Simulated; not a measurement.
# C2H6BF: the cost of one run

Program: an electronic-structure code, Gaussian basis. Level of theory: PBE0-D4/def2-SVP. These are calculated values, not measurements.

16 further runs of the same task are left out: 16 set aside as unsound or not needed.

## (1) The system as given

The first end: 10 atoms, charge 0, spin multiplicity 1.

Atoms are counted from 1 here; the program's logs count them from 0.

Bond lengths: B1–F2 1.337 Å, B1–C3 1.563 Å, B1–C5 1.563 Å, C3–H4 1.092 Å, C3–H6 1.092 Å, C3–H7 1.098 Å, C5–H8 1.098 Å, C5–H9 1.092 Å, C5–H10 1.092 Å. Angles: F2–B1–C3 117.5°, F2–B1–C5 117.5°, C3–B1–C5 125.0°, B1–C3–H4 113.0°, B1–C3–H6 112.9°, B1–C3–H7 107.8°, H4–C3–H6 109.7°, H4–C3–H7 106.9°, H6–C3–H7 106.2°, B1–C5–H8 107.8°, B1–C5–H9 112.8°, B1–C5–H10 113.0°, H8–C5–H9 106.1°, H8–C5–H10 106.9°, H9–C5–H10 109.7°.

Geometry (Å):

```xyz
10
C2H6BF
B     0.52770    0.11470   -0.13013
F     1.79794    0.39105   -0.44444
C    -0.52756    0.16652   -1.28154
H    -0.09243   -0.01496   -2.26627
C     0.21261   -0.23530    1.35983
H    -1.36695   -0.51303   -1.11954
H    -0.95261    1.17911   -1.30239
H     0.26023   -1.32750    1.46609
H    -0.79695    0.05509    1.65883
H     0.93792    0.18433    2.05956
```

The second end:

```xyz
10
charge 0, multiplicity 1
B    -0.4852    0.0744    0.2013
F     1.8953   -0.1625   -1.7337
C    -0.8850    0.4585   -1.0685
H     1.0004    0.0324   -1.4891
C     0.0473   -0.3455    1.5580
H    -1.3513   -0.2345   -1.7628
H    -0.8757    1.4957   -1.3905
H     0.6113   -1.2795    1.4717
H    -0.7230   -0.4526    2.3233
H     0.7659    0.4137    1.8902
```

## (2) The band at PBE0-D4/def2-SVP

The input, neb/in.yaml:

```yaml
crystal:
  periodic: [false, false, false]
  atoms:
    - {symbol: B, position_ang: [0.527702, 0.114699, -0.130131]}
    - {symbol: F, position_ang: [1.797938, 0.391048, -0.444438]}
    - {symbol: C, position_ang: [-0.527556, 0.166518, -1.281542]}
    - {symbol: H, position_ang: [-0.092431, -0.014961, -2.266274]}
    - {symbol: C, position_ang: [0.212607, -0.235304, 1.359831]}
    - {symbol: H, position_ang: [-1.366951, -0.513031, -1.119544]}
    - {symbol: H, position_ang: [-0.952613, 1.179114, -1.302387]}
    - {symbol: H, position_ang: [0.260231, -1.327503, 1.466095]}
    - {symbol: H, position_ang: [-0.796946, 0.055092, 1.658828]}
    - {symbol: H, position_ang: [0.937919, 0.184327, 2.059562]}
basis:
  gaussian: {orbitals: def2-SVP}
hamiltonian: {xc: pbe0, dispersion: d4}
neb:
  images: 5
  climbing: true
  max_iterations: 40
  initial_path: idpp
  final_atoms:
    - {symbol: B, position_ang: [-0.485231, 0.074377, 0.201280]}
    - {symbol: F, position_ang: [1.895340, -0.162519, -1.733680]}
    - {symbol: C, position_ang: [-0.885023, 0.458515, -1.068496]}
    - {symbol: H, position_ang: [1.000390, 0.032387, -1.489114]}
    - {symbol: C, position_ang: [0.047312, -0.345524, 1.558031]}
    - {symbol: H, position_ang: [-1.351289, -0.234490, -1.762764]}
    - {symbol: H, position_ang: [-0.875740, 1.495725, -1.390499]}
    - {symbol: H, position_ang: [0.611283, -1.279524, 1.471735]}
    - {symbol: H, position_ang: [-0.722995, -0.452634, 2.323263]}
    - {symbol: H, position_ang: [0.765854, 0.413687, 1.890244]}
```

Run with:

```sh
> dft run in.yaml --threads 4 --pin off --events-out ev --progress --plain --max-ram 9574MiB
```

**Question.** How long does this run take on 4 threads of Intel Xeon Platinum 8375C at 2.90GHz, shared host?

About 2 min.
